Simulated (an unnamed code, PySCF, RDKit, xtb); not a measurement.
# CH5LiOSi: a search for the lowest isomer, part 2 of 2

Only the formula CH5LiOSi is given. Aim: find the structure of lowest free energy at 600 K, then its properties.

xtb, the unnamed code and PySCF; isolated molecules. Earlier steps stand in the parts before.

## (11) Putting it together

Energies in kcal/mol from c631a; G adds the thermal terms to the CCSD(T)/def2-TZVP energy. The columns left of the relaxed level are at the tight-binding geometries.

```csv
label,SMILES,spin,GFN2-xTB,HF/STO-3G,r2SCAN-D4/def2-SVP,B3LYP-D3(BJ)/def2-SVP,HF/def2-TZVP,MP2/def2-TZVP,CCSD(T)/def2-TZVP,G,share at equilibrium,T1
c631a,[Li][O][SiH2]C,singlet,0.0,0.0,0.0,0.0,0.0,0.0,0.0,0.0,100.0 %,0.012
c737a,[LiH][O][SiH][CH3] ‡,singlet,2.2,54.6,67.0,56.7,60.0,61.5,61.1,56.0,< 0.1 %,0.016
c681a,[CH3][Li][O][SiH2] ‡,singlet,39.8,82.7,75.1,72.0,76.5,74.4,73.7,59.2,< 0.1 %,0.017
```

‡ marks the bonded skeleton alone, with all bonds drawn single: no Lewis structure was assigned that passes a check against the bond lengths.

Lowest found: c631a, `[Li][O][SiH2]C`, a singlet of point group Cs. Bond lengths: Li2–O3 1.606 Å, C1–Si4 1.892 Å, O3–Si4 1.626 Å, Si4–H5 1.507 Å, Si4–H6 1.507 Å, C1–H7 1.103 Å, C1–H8 1.103 Å, C1–H9 1.103 Å. Some angles: Li2–O3–Si4 178.7°, C1–Si4–O3 112.8°, C1–Si4–H5 106.8°, C1–Si4–H6 106.8°, O3–Si4–H5 112.1°, O3–Si4–H6 112.1°, Si4–C1–H7 111.0°, Si4–C1–H8 111.0°, Si4–C1–H9 111.0°, H5–Si4–H6 105.9°.

```xyz
9

C    -0.6991    0.5735   -1.1166
Li    0.4881    0.6828    3.0627
O     0.5998    0.3230    1.5018
Si    0.7459   -0.0594   -0.0724
H     0.8201   -1.5490   -0.2884
H     2.0033    0.5087   -0.6785
H    -0.5711    0.2985   -2.1776
H    -0.7782    1.6721   -1.0580
H    -1.6551    0.1473   -0.7686
```

## (12) Density, orbitals and dipole (PBE0/def2-TZVPD)

Input file input.yaml:

```yaml
crystal:
  periodic: [false, false, false]
  atoms:
    - {symbol: C, position_ang: [-0.699088, 0.573459, -1.116557]}
    - {symbol: Li, position_ang: [0.488107, 0.682808, 3.062750]}
    - {symbol: O, position_ang: [0.599752, 0.322964, 1.501755]}
    - {symbol: Si, position_ang: [0.745927, -0.059406, -0.072373]}
    - {symbol: H, position_ang: [0.820068, -1.549016, -0.288433]}
    - {symbol: H, position_ang: [2.003293, 0.508690, -0.678492]}
    - {symbol: H, position_ang: [-0.571140, 0.298501, -2.177564]}
    - {symbol: H, position_ang: [-0.778166, 1.672058, -1.057974]}
    - {symbol: H, position_ang: [-1.655079, 0.147312, -0.768586]}
basis:
  gaussian: {orbitals: def2-TZVPD}
hamiltonian: {xc: pbe0}
output: {forces: true, orbitals: {seedname: orbitals}}
```

Launch:

```
$ dft run input.yaml --threads 1 --pin off --max-ram 2610MiB --events-out events.jsonl --progress --plain --runs-dir runs
```

Output, shortened:

```text
Warning: RAYON_NUM_THREADS=1 ignored (pool sized by the plan → 1); use --threads N
Functional definition: PBE0
  name "PBE0"
[...]
1074 factors; their error is unknown
[...]
mean field -11244.59410490 eV, -413.2312114954 hartree, gradient 4.0e-5 eV, S^2 0.000000; 0 other end points of the search recorded, 0 dependent functions left out
[...]
reference -11244.59414754 eV, -413.2312130623 hartree; 18, 18 occupied and 164, 164 virtual orbitals, 1074 factors
Total energy: -11244.59414754 eV, -413.2312130623 hartree
Atom 0 at    -0.699088     0.573459    -1.116557 Å, force    -0.077164     0.039621    -0.026776 eV/Å
Atom 1 at     0.488107     0.682808     3.062750 Å, force    -0.009302     0.043781     0.202811 eV/Å
Atom 2 at     0.599752     0.322964     1.501755 Å, force     0.117334    -0.279315    -1.119162 eV/Å
Atom 3 at     0.745927    -0.059406    -0.072373 Å, force    -0.245227     0.265264     0.659958 eV/Å
Atom 4 at     0.820068    -1.549016    -0.288433 Å, force     0.005176     0.091371     0.040246 eV/Å
Atom 5 at     2.003293     0.508690    -0.678492 Å, force    -0.067821    -0.035299     0.064291 eV/Å
Atom 6 at    -0.571140     0.298501    -2.177564 Å, force    -0.022291     0.068173     0.291489 eV/Å
Atom 7 at    -0.778166     1.672058    -1.057974 Å, force     0.032552    -0.300263    -0.017836 eV/Å
Atom 8 at    -1.655079     0.147312    -0.768586 Å, force     0.266743     0.106666    -0.095020 eV/Å
Dipole moment:    -0.171242     0.356329     1.361130 e Å
```

It took 15 s on 1 thread of Arm Neoverse N1, shared host.

## (13) Frequencies after a tight-binding relaxation (GFN2-xTB)

Input file start.xyz:

```xyz
9
c631a
C     -0.699088     0.573459    -1.116557
Li     0.488107     0.682808     3.062750
O      0.599752     0.322964     1.501755
Si     0.745927    -0.059406    -0.072373
H      0.820068    -1.549016    -0.288433
H      2.003293     0.508690    -0.678492
H     -0.571140     0.298501    -2.177564
H     -0.778166     1.672058    -1.057974
H     -1.655079     0.147312    -0.768586
```

Launch:

```
$ xtb start.xyz --gfn 2 --ohess tight
```

Output, shortened:

```text
* xtb version 6.7.1
[...]
          :  # basis functions                  27          :
[...]
          :  # electrons                        20          :
[...]
          :  Hamiltonian                  GFN2-xTB          :
[...]
          :  net charge                          0          :
          :  unpaired electrons                  0          :
[...]
   *** convergence criteria satisfied after 12 iterations ***
[...]
   *** GEOMETRY OPTIMIZATION CONVERGED AFTER 9 ITERATIONS ***
[...]
   *** convergence criteria satisfied after 3 iterations ***
[...]
         ::                     SUMMARY                     ::
         :::::::::::::::::::::::::::::::::::::::::::::::::::::
         :: total energy             -10.840614743883 Eh    ::
         :: gradient norm              0.000092934339 Eh/a0 ::
         :: HOMO-LUMO gap              2.911626531676 eV    ::
         ::.................................................::
         :: SCC energy               -10.951224532387 Eh    ::
         :: -> isotropic ES            0.089996129098 Eh    ::
         :: -> anisotropic ES          0.012791990764 Eh    ::
         :: -> anisotropic XC          0.000821917435 Eh    ::
         :: -> dispersion             -0.004543010003 Eh    ::
         :: repulsion energy           0.110609788504 Eh    ::
         :: add. restraining           0.000000000000 Eh    ::
         :: total charge              -0.000000000000 e     ::
         :::::::::::::::::::::::::::::::::::::::::::::::::::::
[...]
        10        2.0000           -0.3448123              -9.3828 (HOMO)
        11                         -0.2378119              -6.4712 (LUMO)
[...]
molecular dipole:
                 x           y           z       tot (Debye)
 q only:       -0.035       0.449       2.261
   full:       -0.442       0.720       2.456       6.602
molecular quadrupole (traceless):
[...]
          | TOTAL ENERGY              -10.840614743883 Eh   |
          | TOTAL ENTHALPY            -10.776188629493 Eh   |
          | TOTAL FREE ENERGY         -10.812756898652 Eh   |
          | GRADIENT NORM               0.000092960937 Eh/α |
[...]
```

## (14) Electronic excitations (TD-B3LYP/def2-SVPD)

An in-house driver calls PySCF's response routines at TD-B3LYP/def2-SVPD; it has no typed input.

Output:

```text
coarse grid: 7976 points
cycle   1  E = -413.0047797386  dE =  7.634e-02  |g| = 1.047e+00  |ddm| = 3.318e+00
cycle   2  E = -410.0715550879  dE =  2.933e+00  |g| = 2.905e+00  |ddm| = 4.571e+00
cycle   3  E = -413.1976800586  dE = -3.126e+00  |g| = 3.669e-01  |ddm| = 4.357e+00
cycle   4  E = -413.2249269671  dE = -2.725e-02  |g| = 2.096e-01  |ddm| = 6.434e-01
cycle   5  E = -413.2360053862  dE = -1.108e-02  |g| = 4.626e-02  |ddm| = 2.445e-01
cycle   6  E = -413.2365564694  dE = -5.511e-04  |g| = 9.924e-03  |ddm| = 7.512e-02
cycle   7  E = -413.2365832032  dE = -2.673e-05  |g| = 1.218e-03  |ddm| = 1.668e-02
cycle   8  E = -413.2365836835  dE = -4.803e-07  |g| = 3.443e-04  |ddm| = 2.719e-03
final grid: 72056 points
cycle   9  E = -413.3028162228  dE = -7.257e-05  |g| = 1.070e-02  |ddm| = 5.415e-02
cycle  10  E = -413.3027561861  dE =  6.004e-05  |g| = 2.049e-02  |ddm| = 2.033e-02
cycle  11  E = -413.3028379241  dE = -8.174e-05  |g| = 1.495e-03  |ddm| = 1.419e-02
cycle  12  E = -413.3028383474  dE = -4.234e-07  |g| = 4.874e-04  |ddm| = 1.935e-03
cycle  13  E = -413.3028384112  dE = -6.376e-08  |g| = 8.021e-05  |ddm| = 5.471e-04
cycle  14  E = -413.3028384128  dE = -1.570e-09  |g| = 2.224e-05  |ddm| = 1.273e-04
cycle  15  E = -413.3028384129  dE = -1.510e-10  |g| = 3.511e-06  |ddm| = 4.037e-05
converged SCF energy = -413.3028384129

Static polarisability (au): isotropic 53.754, principal 48.847 53.393 59.021

Singlet excitations
state   eV       nm        f      main configurations
  1   4.2426    292.2   0.01069   H-1->L 0.99
  2   4.2519    291.6   0.01317   H->L 0.99
  3   5.8945    210.3   0.00230   H-1->L+1 0.68, H->L+2 0.29
  4   5.8961    210.3   0.00026   H-1->L+2 0.51, H->L+1 0.47
  5   5.9438    208.6   0.00026   H->L+2 0.69, H-1->L+1 0.30
  6   6.1566    201.4   0.08823   H->L+1 0.51, H-1->L+2 0.47
  7   6.2241    199.2   0.00282   H-2->L 0.95
  8   6.2899    197.1   0.00499   H-3->L 0.85, H-1->L+3 0.14

Triplet excitations (Tamm-Dancoff, eV): 4.2400 4.2476 5.8123
```

The roots found:

```csv
excited state,energy (eV),strength
1,4.243,0.0107
2,4.252,0.0132
3,5.894,0.0023
4,5.896,0.0003
5,5.944,0.0003
6,6.157,0.0882
7,6.224,0.0028
8,6.290,0.0050
```

## (15) NMR shieldings (GIAO PBE0/pcSseg-1)

An in-house driver calls PySCF's response routines at GIAO PBE0/pcSseg-1; it has no typed input.

Output:

```text
coarse grid: 7976 points
cycle   1  E = -412.9019356786  dE =  6.418e-02  |g| = 1.032e+00  |ddm| = 2.468e+00
cycle   2  E = -411.8839764865  dE =  1.018e+00  |g| = 2.303e+00  |ddm| = 2.557e+00
cycle   3  E = -413.1012280038  dE = -1.217e+00  |g| = 2.074e-01  |ddm| = 2.105e+00
cycle   4  E = -413.1078916260  dE = -6.664e-03  |g| = 1.269e-01  |ddm| = 2.534e-01
cycle   5  E = -413.1118327384  dE = -3.941e-03  |g| = 1.218e-02  |ddm| = 1.007e-01
cycle   6  E = -413.1118679716  dE = -3.523e-05  |g| = 3.411e-03  |ddm| = 1.581e-02
cycle   7  E = -413.1118706180  dE = -2.646e-06  |g| = 4.146e-04  |ddm| = 4.093e-03
final grid: 72056 points
cycle   8  E = -413.1434757351  dE = -5.496e-05  |g| = 1.396e-02  |ddm| = 2.057e-02
cycle   9  E = -413.1433960760  dE =  7.966e-05  |g| = 2.510e-02  |ddm| = 2.559e-02
cycle  10  E = -413.1435111486  dE = -1.151e-04  |g| = 1.331e-03  |ddm| = 1.671e-02
cycle  11  E = -413.1435114775  dE = -3.288e-07  |g| = 4.942e-04  |ddm| = 1.320e-03
cycle  12  E = -413.1435115396  dE = -6.217e-08  |g| = 6.415e-05  |ddm| = 4.336e-04
cycle  13  E = -413.1435115406  dE = -9.207e-10  |g| = 1.478e-05  |ddm| = 6.356e-05
converged SCF energy = -413.1435115406

GIAO shielding tensors (ppm)
atom      isotropic    diamagn.    paramagn.     s11        s22        s33       span
  0 C      180.441     254.106     -73.665    166.433    184.242    190.648     24.215
  1 Li      89.072      99.532     -10.460     80.087     80.271    106.857     26.770
  2 O      275.544     391.615    -116.071    250.951    266.704    308.976     58.024
  3 Si     386.705     876.959    -490.254    327.947    364.117    468.052    140.105
  4 H       26.138      28.663      -2.525     22.685     24.931     30.797      8.112
  5 H       26.137      28.291      -2.153     22.685     24.931     30.797      8.112
  6 H       31.535      29.946       1.589     28.079     28.219     38.306     10.227
  7 H       31.022      30.318       0.704     27.759     28.651     36.656      8.897
  8 H       31.022      31.065      -0.043     27.760     28.651     36.656      8.897
```

Isotropic shieldings, averaged over atoms that the bond graph makes equivalent (absolute, not shifts):

```csv
atoms,shielding (ppm)
C1,180.4
Li2,89.1
O3,275.5
Si4,386.7
"H5, H6",26.14
"H7, H8, H9",31.19
```

## (16) The cation at the same geometry (PBE0/def2-TZVPD)

Edit input.yaml of step 12 so:

```diff
@@ -13,4 +13,9 @@
 basis:
-  gaussian: {orbitals: def2-TZVPD}
-hamiltonian: {xc: pbe0}
-output: {forces: true, orbitals: {seedname: orbitals}}
+  gaussian:
+    orbitals: def2-TZVPD
+magnetization:
+  spin_polarized: true
+  initial_magnetization: 1
+hamiltonian:
+  xc: {name: PBE0}
+total_charge: 1
```

Launch:

```
$ dft run input.yaml --threads 1 --pin off --max-ram 2610MiB --events-out events.jsonl --progress --plain --runs-dir runs
```

Output:

```text
Warning: RAYON_NUM_THREADS=1 ignored (pool sized by the plan → 1); use --threads N
Functional definition: PBE0
  name "PBE0"
  parameter a = 0.25
  parameter kappa = 0.804
  parameter beta = 0.06672455060314922
  exchange = (1 - a)*pbe_x(kappa = kappa, mu = beta*pi^2/3) + a*exact_x
  correlation = pbe_c(beta = beta)
1074 factors; their error is unknown
mean field evaluation 1: about -11211.2551 eV, gradient 7.9e1 eV
mean field evaluation 2: about -11088.0108 eV, gradient 1.5e2 eV
mean field evaluation 4: about -11232.9593 eV, gradient 2.6e1 eV
mean field evaluation 8: about -11235.7184 eV, gradient 4.3e-1 eV
mean field evaluation 16: about -11235.7207 eV, gradient 2.1e-3 eV
mean field evaluation 32: about -11235.8201 eV, gradient 5.5e-3 eV
mean field -11235.82009974 eV, -412.9087727531 hartree, gradient 8.7e-6 eV, S^2 0.760777; 3 other end points of the search recorded, 0 dependent functions left out
reference -11235.82013579 eV, -412.9087740780 hartree; 18, 17 occupied and 164, 165 virtual orbitals, 1074 factors
Total energy: -11235.82013579 eV, -412.9087740780 hartree
```

Run time: 86 s. Hardware: 1 thread of Arm Neoverse N1, shared host; peak memory 0.61 GiB.

Difference from the parent: 8.77 eV.

## (17) The anion at the same geometry (PBE0/def2-TZVPD)

Edit input.yaml of step 16 so:

```diff
@@ -13,9 +13,6 @@
 basis:
-  gaussian:
-    orbitals: def2-TZVPD
-magnetization:
-  spin_polarized: true
-  initial_magnetization: 1
-hamiltonian:
-  xc: {name: PBE0}
-total_charge: 1
+  gaussian: {orbitals: def2-TZVPD}
+total_charge: -1
+magnetization: {spin_polarized: true, initial_magnetization: 1}
+hamiltonian: {xc: pbe0}
+scf: {lower_state_search: off}
```

Launch:

```
$ dft run input.yaml --threads 1 --pin off --max-ram 2610MiB --events-out events.jsonl --progress --plain --runs-dir runs
```

Output, shortened:

```text
Warning: RAYON_NUM_THREADS=1 ignored (pool sized by the plan → 1); use --threads N
Functional definition: PBE0
  name "PBE0"
[...]
1074 factors; their error is unknown
[...]
mean field -11245.06294852 eV, -413.2484411807 hartree, gradient 7.5e-6 eV, S^2 0.750091; 0 other end points of the search recorded, 0 dependent functions left out
reference -11245.06302195 eV, -413.2484438793 hartree; 19, 18 occupied and 163, 164 virtual orbitals, 1074 factors
Total energy: -11245.06302195 eV, -413.2484438793 hartree
Checks for a lower state left out: stability, starts, cluster_reference, orbital_swaps, neighbouring_geometries, increment
```

It took 12 s on 1 thread of Arm Neoverse N1, shared host.

Parent less the species with the added electron: 0.47 eV.

## (18) The triplet at the same geometry (PBE0/def2-TZVPD)

Edit input.yaml of step 17 so:

```diff
@@ -1 +1,4 @@
+basis:
+  gaussian:
+    orbitals: def2-TZVPD
 crystal:
@@ -12,7 +15,6 @@
     - {symbol: H, position_ang: [-1.655079, 0.147312, -0.768586]}
-basis:
-  gaussian: {orbitals: def2-TZVPD}
-total_charge: -1
-magnetization: {spin_polarized: true, initial_magnetization: 1}
-hamiltonian: {xc: pbe0}
-scf: {lower_state_search: off}
+magnetization:
+  spin_polarized: true
+  initial_magnetization: 2
+hamiltonian:
+  xc: {name: PBE0}
```

Launch:

```
$ dft run input.yaml --threads 1 --pin off --max-ram 2610MiB --events-out events.jsonl --progress --plain --runs-dir runs
```

Output:

```text
Warning: RAYON_NUM_THREADS=1 ignored (pool sized by the plan → 1); use --threads N
Functional definition: PBE0
  name "PBE0"
  parameter a = 0.25
  parameter kappa = 0.804
  parameter beta = 0.06672455060314922
  exchange = (1 - a)*pbe_x(kappa = kappa, mu = beta*pi^2/3) + a*exact_x
  correlation = pbe_c(beta = beta)
1074 factors; their error is unknown
mean field evaluation 1: about -11224.4302 eV, gradient 5.9e1 eV
mean field evaluation 2: about -11132.6528 eV, gradient 1.3e2 eV
mean field evaluation 4: about -11236.1000 eV, gradient 2.9e1 eV
mean field evaluation 8: about -11239.8892 eV, gradient 2.1e-1 eV
mean field evaluation 16: about -11239.8901 eV, gradient 1.8e-3 eV
mean field evaluation 32: about -11239.9125 eV, gradient 1.4e-2 eV
mean field -11239.91250738 eV, -413.0591659598 hartree, gradient 9.8e-6 eV, S^2 2.007864; 2 other end points of the search recorded, 0 dependent functions left out
reference -11239.91255171 eV, -413.0591675888 hartree; 19, 17 occupied and 163, 165 virtual orbitals, 1074 factors
Total energy: -11239.91255171 eV, -413.0591675888 hartree
```

Run time: 2.1 min. Hardware: 1 thread of Arm Neoverse N1, shared host; peak memory 0.59 GiB.

It lies 4.68 eV above the singlet.

## (19) Stability of the closed-shell solution (PBE0/def2-SVP)

Edit start.xyz of step 13 so:

```diff
@@ -1,3 +1,3 @@
 9
-c631a
+CH5LiOSi
 C     -0.699088     0.573459    -1.116557
```

Input file run.py:

```python
from pyscf import gto, dft

mol = gto.M(
    atom='start.xyz',
    basis='def2-svp',
    verbose=3,
    max_memory=1860,
    charge=0,
)

mf = dft.RKS(mol)
mf.xc = 'pbe0'
mf = mf.density_fit(auxbasis='def2-universal-jkfit')
mf.grids.level = 3
mf.max_cycle = 100
mf.kernel()
if not mf.converged:
    mf = mf.newton().run(mf.mo_coeff, mf.mo_occ)

e_final = mf.e_tot
print('Final energy', e_final)
mo_i, mo_e, stable_i, stable_e = mf.stability(internal=True, external=True, return_status=True)
print('stable: internal', stable_i, 'external', stable_e)
```

Launch:

```
$ OMP_NUM_THREADS=1 python run.py
```

Output:

```text
converged SCF energy = -412.982800373465
Final energy -412.9828003734648
<class 'pyscf.df.df_jk.DFRKS'> wavefunction is stable in the internal stability analysis
<class 'pyscf.df.df_jk.DFRKS'> wavefunction is stable in the real -> complex stability analysis
<class 'pyscf.df.df_jk.DFRKS'> wavefunction is stable in the RHF/RKS -> UHF/UKS stability analysis
stable: internal True external True
```

## (20) Summary of results

The summary covers parts 1 to 2.

| quantity | value |
| --- | --- |
| lowest structure found | [Li][O][SiH2]C, singlet, Cs |
| next finalist | [LiH][O][SiH][CH3] ‡, singlet, 56.0 kcal/mol higher in G |
| share at equilibrium, among the finalists | 100.0 % |
| funnel | 64 starts, 46 minima at GFN2-xTB, 11 screening runs, 3 relaxed, 3 ranked |
| harmonic wavenumbers, lowest and highest (B3LYP-D3(BJ)/def2-SVP) | 103 and 3108 cm⁻¹ |
| rotational constants, same geometry | 0.5324, 0.1341, 0.1136 cm⁻¹ |
| dipole moment (PBE0/def2-TZVPD) | 6.81 D |
| HOMO energy (PBE0/def2-TZVPD) | -6.74 eV |
| LUMO energy (PBE0/def2-TZVPD) | -1.14 eV |
| HOMO–LUMO gap (PBE0/def2-TZVPD) | 5.60 eV |
| lowest excitation (TD-B3LYP/def2-SVPD) | 4.24 eV (f = 0.011) |
| strongest of the states computed, same level | 6.16 eV (f = 0.088) |
| lowest triplet excitation, same level, Tamm-Dancoff | 4.24 eV |
| vertical ionisation energy | 8.77 eV |
| vertical electron affinity | 0.47 eV |
| vertical triplet less singlet | +4.68 eV |

What this shows: The search ends on `[Li][O][SiH2]C`. Among the finalists first place is clear (56.0 kcal/mol); structures outside the list aren't covered. GFN2-xTB, HF/STO-3G, r2SCAN-D4/def2-SVP, B3LYP-D3(BJ)/def2-SVP, HF/def2-TZVP and MP2/def2-TZVP already put its bonding pattern lowest among the structures in one piece. Lowest found is not proven lowest: the search is finite, and each finalist counts with one conformer. Patterns outside the rules of the enumeration were met only by chance. Bonds to the alkali or alkaline-earth atom are largely ionic, and its place along soft bends is ill-defined.

‡ marks the bonded skeleton alone, with all bonds drawn single: no Lewis structure was assigned that passes a check against the bond lengths.
